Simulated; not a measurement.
# 40-atom supercell of perovskite CsPbBr3 with displaced atoms, part 3 of 3

PAW. The steps go on from the part before.

## 4. Single point with r²SCAN

File in.yaml:

```yaml
crystal:
  lattice:
    - [11.763330, 0.000000, 0.000000]
    - [0.000000, 11.763330, 0.000000]
    - [0.000000, 0.000000, 11.763330]
  atoms:
    - { symbol: Cs, position: [0.000978, 0.999946, 0.999667] }
    - { symbol: Cs, position: [0.997186, 0.993832, 0.503050] }
    - { symbol: Cs, position: [0.996794, 0.497474, 0.995192] }
    - { symbol: Cs, position: [0.003593, 0.504594, 0.497899] }
    - { symbol: Cs, position: [0.495006, 0.003319, 0.001899] }
    - { symbol: Cs, position: [0.501896, 0.003518, 0.496327] }
    - { symbol: Cs, position: [0.494339, 0.493600, 0.995960] }
    - { symbol: Cs, position: [0.504626, 0.502050, 0.505057] }
    - { symbol: Pb, position: [0.255025, 0.250403, 0.250259] }
    - { symbol: Pb, position: [0.244382, 0.256566, 0.746523] }
    - { symbol: Pb, position: [0.253006, 0.749050, 0.250582] }
    - { symbol: Pb, position: [0.246239, 0.749273, 0.745604] }
    - { symbol: Pb, position: [0.749591, 0.248557, 0.252029] }
    - { symbol: Pb, position: [0.748896, 0.249435, 0.747632] }
    - { symbol: Pb, position: [0.751821, 0.752904, 0.249024] }
    - { symbol: Pb, position: [0.746086, 0.750691, 0.744994] }
    - { symbol: Br, position: [0.256118, 0.251240, 0.996473] }
    - { symbol: Br, position: [0.252947, 0.251904, 0.502507] }
    - { symbol: Br, position: [0.253449, 0.746979, 0.003806] }
    - { symbol: Br, position: [0.254243, 0.753521, 0.503512] }
    - { symbol: Br, position: [0.756855, 0.255922, 0.002159] }
    - { symbol: Br, position: [0.748813, 0.252170, 0.501595] }
    - { symbol: Br, position: [0.748634, 0.753970, 0.001875] }
    - { symbol: Br, position: [0.747052, 0.747527, 0.499853] }
    - { symbol: Br, position: [0.994549, 0.248423, 0.245568] }
    - { symbol: Br, position: [0.996856, 0.251826, 0.752096] }
    - { symbol: Br, position: [0.002893, 0.756965, 0.251610] }
    - { symbol: Br, position: [0.004007, 0.745384, 0.756601] }
    - { symbol: Br, position: [0.504853, 0.255299, 0.253055] }
    - { symbol: Br, position: [0.501214, 0.253757, 0.748338] }
    - { symbol: Br, position: [0.499956, 0.746045, 0.248000] }
    - { symbol: Br, position: [0.500458, 0.749126, 0.749231] }
    - { symbol: Br, position: [0.250340, 0.997983, 0.251155] }
    - { symbol: Br, position: [0.246884, 0.997368, 0.748246] }
    - { symbol: Br, position: [0.247483, 0.503266, 0.249987] }
    - { symbol: Br, position: [0.250324, 0.499117, 0.752974] }
    - { symbol: Br, position: [0.757185, 0.999020, 0.250483] }
    - { symbol: Br, position: [0.746572, 0.995948, 0.752355] }
    - { symbol: Br, position: [0.747200, 0.498965, 0.254029] }
    - { symbol: Br, position: [0.753272, 0.507821, 0.752003] }
kpoints:
  mp_grid: { grid: [1, 1, 1] }
hamiltonian:
  xc: r2scan
scf:
  occupations: { method: fermi_dirac, width: 0.01 }
output:
  forces: true
  eigenvalues: true
  populations: true
  eigenstates: { kpoints: [[0, 0, 0]], e_range: [-6.0, 6.0], localisation: true }
```

Started as:

```sh
> dft run in.yaml --threads 2 --pin off --max-ram 20900MiB --runs-dir r --events-out ev --progress --plain
```

The program printed:

```text
Pseudopotentials: kind: paw
Functional definition: r2SCAN
  parameter k0 = 0.174
  parameter k1 = 0.065
  parameter a1 = 4.9479
  exchange = r2scan_x(k0 = k0, k1 = k1, a1 = a1)
  correlation = r2scan_c
Crystal: 40 atoms, lattice volume = 1627.762 Å³
Basis set: ecut = 500 eV, 41347 PW (Γ), exchange–correlation on 360×360×360 points (64 copies of the dense FFT grid, shifted against one another)
Bands: 216, of which v1, the nominal top of the filled ones, is band 176 counted from 1 (175 counted from 0)
Symmetry: 1 space group operations
Space group: P1 (ITA 1), of the structure as read, at distance tolerance 1.2e-4 Å
k-points: 1
Non-local potential: Cs, projectors of the file, l = 0: 3, l = 1: 2, l = 2: 2, l = 3: 2
Non-local potential: Pb, projectors of the file, l = 0: 2, l = 1: 2, l = 2: 2, l = 3: 2
Non-local potential: Br, projectors of the file, l = 0: 2, l = 1: 2, l = 2: 2
PAW form: soft (Blöchl's): semilocal exchange-correlation on the pseudo side does not see the compensation charge
PAW frozen core: Cs, regenerated for the run's functional (the file was generated under x = pbe(κ = 0.804, μ = 0.2195149727645171), c = pbe(β = 0.06672455060314922))
PAW frozen core: Pb, regenerated for the run's functional (the file was generated under x = pbe(κ = 0.804, μ = 0.2195149727645171), c = pbe(β = 0.06672455060314922))
PAW frozen core: Br, regenerated for the run's functional (the file was generated under x = pbe(κ = 0.804, μ = 0.2195149727645171), c = pbe(β = 0.06672455060314922))
PAW one-centre angular grid: Cs, 302 points (default); XC on 160 Gauss nodes
PAW one-centre angular grid: Pb, 590 points (default); XC on 160 Gauss nodes
PAW one-centre angular grid: Br, 302 points (default); XC on 160 Gauss nodes
Initial density: superposition of atomic densities (neutral atoms: chi_scale 0, normalization atom), corrected by the library's trained network
Initial wavefunctions: pseudopotential atomic-orbital guess
Functional: x = r2scan, c = r2scan; τ floored in thin density (d = 2e-4 eV/Å³)
SCF iter   1: F=—  HF=-207936.707094 eV  |F-HF|=—  |Δ(HF+E_count)|=         —  Δρ=5.65e-3  dr2=7.39e-1  dr2_τ=1.15e-1  ethr=1.77e-3  ⟨swp⟩=10.0  Hψ=1169  notcnv=0  defer=21
preconditioner: auto → Resta (q_TF=auto, 2.114 Å⁻¹)  ε∞=3.2  [insulator: Δε(μ)=1.919 eV  Ē_g=8.907 eV  σ=0.010 eV  W_gap=1.00  n_scr=250 (ndim 8)  ℏωp=13.3 eV  f_vac=0.053  D(μ)=0.00/eV (n_scr^D=0)  ε∞_Penn≈3.2]
SCF iter   2: F=—  HF=-207936.814211 eV  |F-HF|=—  |Δ(HF+E_count)|=   1.07e-1  Δρ=2.92e-3  dr2=1.96e-1  dr2_τ=4.75e-3  ethr=2.10e-4  ⟨swp⟩=2.0  Hψ=334  notcnv=0  defer=31
SCF iter   3: F=—  HF=-207936.800537 eV  |F-HF|=—  |Δ(HF+E_count)|=   1.37e-2  Δρ=4.99e-4  dr2=5.08e-3  dr2_τ=2.41e-4  ethr=5.57e-5  ⟨swp⟩=4.0  Hψ=379  notcnv=0  defer=31
SCF iter   4: F=—  HF=-207936.801843 eV  |F-HF|=—  |Δ(HF+E_count)|=   1.31e-3  Δρ=8.94e-5  dr2=2.91e-4  dr2_τ=7.67e-6  ethr=1.44e-6  ⟨swp⟩=2.0  Hψ=360  notcnv=0  defer=31
SCF iter   5: F=—  HF=-207936.801879 eV  |F-HF|=—  |Δ(HF+E_count)|=   3.58e-5  Δρ=2.23e-5  dr2=2.38e-5  dr2_τ=7.98e-7  ethr=8.28e-8  ⟨swp⟩=2.0  Hψ=360  notcnv=0  defer=31
SCF iter   6: F=—  HF=-207936.802057 eV  |F-HF|=—  |Δ(HF+E_count)|=   1.78e-4  Δρ=8.69e-6  dr2=2.58e-6  dr2_τ=9.41e-8  ethr=6.76e-9  ⟨swp⟩=2.0  Hψ=392  notcnv=0  defer=31
SCF iter   7: F=—  HF=-207936.802057 eV  |F-HF|=—  |Δ(HF+E_count)|=   5.39e-7  Δρ=2.77e-6  dr2=2.17e-7  dr2_τ=1.15e-8  ethr=7.32e-10  ⟨swp⟩=2.0  Hψ=353  notcnv=0  defer=31
SCF iter   8: F=-207936.802057 eV  HF=-207936.802057 eV  |F-HF|=8.73e-11  |Δ(HF+E_count)|=   5.48e-8  Δρ=8.31e-7  dr2=1.66e-8  dr2_τ=1.06e-9  ethr=2.84e-11  ⟨swp⟩=20.0  Hψ=1533  notcnv=0
SCF 1 converged in 8 iterations: F = -207936.802057 eV  dr2 = 1.66e-8
NSCF: frozen V_eff on 1 k-points
SCF converged after 8 iterations
Free energy (F): -207936.802057 eV
Harris-Foulkes:  -207936.802057 eV  (|F-HF|=8.73e-11)
Internal energy: -207936.802057 eV  (E = F + TS)
E sigma→0 (E₀):  -207936.802057 eV
Fermi energy:    4.460808 eV
--- Per-component energies (eV) ---
  E_band       = -2143.241229
  E_kinetic    = 6665.552998
  E_local      = -21368.582003  (includes V_loc(G=0)·N_el)
  E_nonlocal   = 4721.642102
  E_hartree    = 7849.506578
  E_xc         = -9011.965515
  E_vxc        = -5045.891749  (∫ρ·V_xc dr)
  E_paw        = -178662.274682  (= ΣΔE_a)
  E_vpaw       = -3095.188753  (= ΣTr[D̂ρ^β])
  E_aug_tail   = 0.000144  (compensation charges beyond the density's cutoff)
  E_vtau       = 280.215444  (kinetic-family band-sum trace: ∫τ·v_τ [+ j·A + Jᵃ·Aᵃ] dr)
  E_ewald      = -18135.008082
  E_core_change = 4.326404  (= ΣΔE_core)
  E_smearing   = -0.000000  (= −TS)
  E_closure    = -0.000000  (closes the sum)
  Σ components = -207936.802057   (vs F -207936.802057, Δ=0.00e0)
--- Forces (eV/Å), atoms counted from 1 ---
  atom   1  Cs    -0.00843965    -0.02300043     0.01687311
  atom   2  Cs     0.02286483     0.00529924    -0.02612590
  atom   3  Cs    -0.02548452     0.02752084     0.03670216
  atom   4  Cs    -0.04392689    -0.00156357    -0.02859494
  atom   5  Cs     0.00827829    -0.05800395    -0.04180141
  atom   6  Cs    -0.02257384    -0.03043676     0.04141205
  atom   7  Cs     0.04378853     0.06244094     0.01923054
  atom   8  Cs     0.02288158     0.01652176    -0.02618012
  atom   9  Pb    -0.16997578    -0.02524980    -0.06310523
  atom  10  Pb     0.06489758    -0.27397224     0.08715687
  atom  11  Pb    -0.01468367     0.01728757    -0.13031679
  atom  12  Pb     0.07577015     0.21938212     0.18315089
  atom  13  Pb     0.17143572     0.10052055    -0.13756318
  atom  14  Pb    -0.14393480    -0.02951250     0.12596258
  atom  15  Pb     0.00331920    -0.18590386    -0.16705417
  atom  16  Pb     0.00511549     0.01086885     0.13381561
  atom  17  Br     0.07306550    -0.01930134     0.28351742
  atom  18  Br     0.04282948     0.00328356    -0.33285703
  atom  19  Br     0.03033922     0.00772745    -0.06097146
  atom  20  Br     0.01459469     0.01146860    -0.10228362
  atom  21  Br     0.01989489     0.04607185    -0.12465995
  atom  22  Br     0.02684403     0.02622184     0.06497457
  atom  23  Br    -0.00115134     0.01323794    -0.06518445
  atom  24  Br    -0.00214824    -0.00524819    -0.02071111
  atom  25  Br     0.49433275     0.02007365    -0.01324133
  atom  26  Br     0.10963869     0.00503697     0.02061659
  atom  27  Br    -0.12330003     0.02635328     0.03401199
  atom  28  Br    -0.20671793    -0.02784137     0.04207060
  atom  29  Br    -0.55698411     0.01978509    -0.00424942
  atom  30  Br    -0.14417279     0.01930794     0.01509714
  atom  31  Br     0.13482396     0.01161914     0.00692426
  atom  32  Br     0.05423287    -0.02794857     0.02971055
  atom  33  Br     0.00530439     0.34603942    -0.00089245
  atom  34  Br     0.00275709     0.13143593     0.02533596
  atom  35  Br    -0.06359955    -0.38199854     0.01430736
  atom  36  Br     0.02990424    -0.04582626     0.03085088
  atom  37  Br     0.00469737    -0.00202037     0.03122313
  atom  38  Br     0.01425060     0.50837887     0.02828445
  atom  39  Br     0.01968693     0.01542245     0.03791793
  atom  40  Br     0.03154025    -0.53348224     0.03663530
  max |Σ_I F_I| component: 1.06e-5 eV/Å
--- Band table (eV) ---
  k-point 0: bands = ["-18.6285", "-18.6121", "-18.6101", "-18.5633", "-18.5421", "-18.4940", "-18.4848", "-18.4799", "-14.3151", "-14.3065", "-14.2360", "-14.2314", "-14.2305", "-14.1906", "-14.1640", "-14.1536", "-14.1246", "-14.0758", "-14.0746", "-14.0633", "-14.0566", "-14.0537", "-14.0502", "-14.0482", "-14.0420", "-14.0372", "-14.0214", "-14.0147", "-14.0026", "-13.9820", "-13.9792", "-13.9663", "-13.9511", "-13.9346", "-13.9321", "-13.9280", "-13.9052", "-13.9049", "-13.9016", "-13.9003", "-13.8982", "-13.8981", "-13.8952", "-13.8903", "-13.8891", "-13.8866", "-13.8862", "-13.8845", "-11.8306", "-11.6513", "-11.6229", "-11.6007", "-11.4949", "-11.4720", "-11.4536", "-11.4504", "-11.4221", "-11.4136", "-11.3915", "-11.3766", "-11.3573", "-11.3380", "-11.3199", "-11.3111", "-11.2757", "-11.2368", "-11.2271", "-11.0681", "-11.0314", "-11.0276", "-10.9828", "-10.9738", "-5.6881", "-5.0879", "-5.0830", "-5.0759", "-5.0655", "-5.0595", "-5.0570", "-5.0559", "-5.0496", "-5.0479", "-5.0426", "-5.0398", "-5.0297", "-5.0067", "-5.0019", "-4.9978", "-4.9893", "-4.9812", "-4.9777", "-4.9416", "-4.9401", "-4.9342", "-4.9296", "-4.9249", "-4.9232", "-4.9169", "-4.9132", "-4.9076", "-4.4018", "-4.3806", "-4.3582", "-3.5837", "-0.9435", "-0.9381", "-0.9189", "-0.8542", "-0.8314", "-0.8220", "-0.8157", "-0.7947", "-0.7696", "-0.6775", "-0.6471", "-0.6165", "0.3327", "0.3387", "0.3520", "0.5185", "0.5214", "0.5367", "0.6366", "0.6421", "0.6541", "0.9141", "0.9300", "0.9435", "0.9455", "0.9686", "0.9728", "0.9934", "1.0103", "1.0246", "1.0443", "1.0657", "1.0680", "1.0753", "1.0826", "1.0884", "1.0982", "1.1060", "1.1120", "1.1310", "1.1401", "1.1555", "1.1645", "1.1684", "1.1821", "1.2026", "1.2152", "1.2567", "1.2770", "1.2811", "1.2956", "1.3081", "1.3180", "1.3272", "1.3419", "1.3468", "1.4076", "1.4245", "1.4368", "1.7337", "1.7534", "1.7593", "1.7962", "1.8049", "1.8193", "1.9878", "2.0396", "2.0837", "2.7538", "2.7940", "2.8473", "3.5222", "5.4061", "5.4102", "5.4183", "5.9161", "5.9250", "5.9533", "5.9626", "6.0006", "6.0095", "6.4372", "6.4532", "6.4754", "7.0424", "8.0178", "8.0212", "8.4420", "8.4784", "8.4977", "8.6095", "8.6464", "8.7237", "8.7976", "8.8282", "8.8421", "8.8771", "8.9943", "9.0134", "9.0270", "9.0562", "9.0614", "9.0892", "9.1136", "9.1653", "9.1765", "9.1791", "9.2033", "9.2159", "9.2311", "9.2526", "9.2774"]
--- Löwdin populations: 40 sites ---
  site symbol       q [e]
     0     Cs      8.2200
     1     Cs      8.2162
     2     Cs      8.2206
     3     Cs      8.2153
     4     Cs      8.2161
     5     Cs      8.2167
     6     Cs      8.2206
     7     Cs      8.2202
     8     Pb     13.2619
     9     Pb     13.2995
    10     Pb     13.3143
    11     Pb     13.3139
    12     Pb     13.3164
    13     Pb     13.2869
    14     Pb     13.2992
    15     Pb     13.3141
    16     Br      7.4625
    17     Br      7.4369
    18     Br      7.4668
    19     Br      7.4367
    20     Br      7.4669
    21     Br      7.4379
    22     Br      7.4635
    23     Br      7.4420
    24     Br      7.4660
    25     Br      7.4369
    26     Br      7.4592
    27     Br      7.4510
    28     Br      7.4334
    29     Br      7.4655
    30     Br      7.4497
    31     Br      7.4501
    32     Br      7.4557
    33     Br      7.4748
    34     Br      7.4463
    35     Br      7.4274
    36     Br      7.4408
    37     Br      7.4490
    38     Br      7.4674
    39     Br      7.4547
  spilling = 0.002861 (of n_electrons = 352.000000)
```

Wall time 93 s (2 threads of AMD EPYC 7R13, shared host); peak memory 4.6 GiB.

At the Γ point alone the filled levels end at 3.522 eV and the empty ones begin at 5.406 eV, a spacing of 1.88 eV.

The states next to the gap (eigenstates.tsv), from the top filled level:

```csv
level (eV),spin,filling,atoms sharing it,main element,its share,largest atom
0.00,both,2.00,30.7,Br,0.70,–
1.88,both,0.00,17.4,Pb,0.62,Pb9 (0.12)
1.89,both,0.00,16.6,Pb,0.62,Pb9 (0.13)
1.90,both,0.00,17.7,Pb,0.62,Pb9 (0.11)
2.39,both,0.00,8.8,Pb,0.65,Pb14 (0.19)
2.40,both,0.00,11.2,Pb,0.65,Pb9 (0.17)
2.43,both,0.00,15.7,Pb,0.64,Pb10 (0.12)
2.44,both,0.00,16.1,Pb,0.64,Pb15 (0.12)
```

Root-mean-square force by element: Cs 0.05, Pb 0.22, Br 0.27 eV/Å; the largest is 0.56 eV/Å.

Against PBEsol, the force components have a slope of 1.101 and differ by 0.019 eV/Å rms.

## 5. Outcome

What follows sums up all 3 parts.

| level | time | top filled to lowest empty (eV) | pressure (GPa) | force change (eV/Å rms) |
| --- | --- | --- | --- | --- |
| PBEsol | 35 s (2 CPU threads) | 1.36 | 1.31 | 0 |
| HSE06 | 51 s (GPU) | 2.21 | - | 0.014 |
| r²SCAN | 93 s (2 CPU threads) | 1.88 | - | 0.019 |

**Reading.** At the same k points, PBEsol gives a spacing 0.84 eV smaller and r²SCAN gives a spacing 0.32 eV smaller than the 2.21 eV of HSE06. HSE06 forces are 7 % stiffer than those of PBEsol by the slope, and differ by 0.01 eV/Å rms. No spin–orbit coupling is included; with elements this heavy it would shift the edges. With one k point the spacing samples only the states that fold onto it, so it can exceed the gap over the zone.
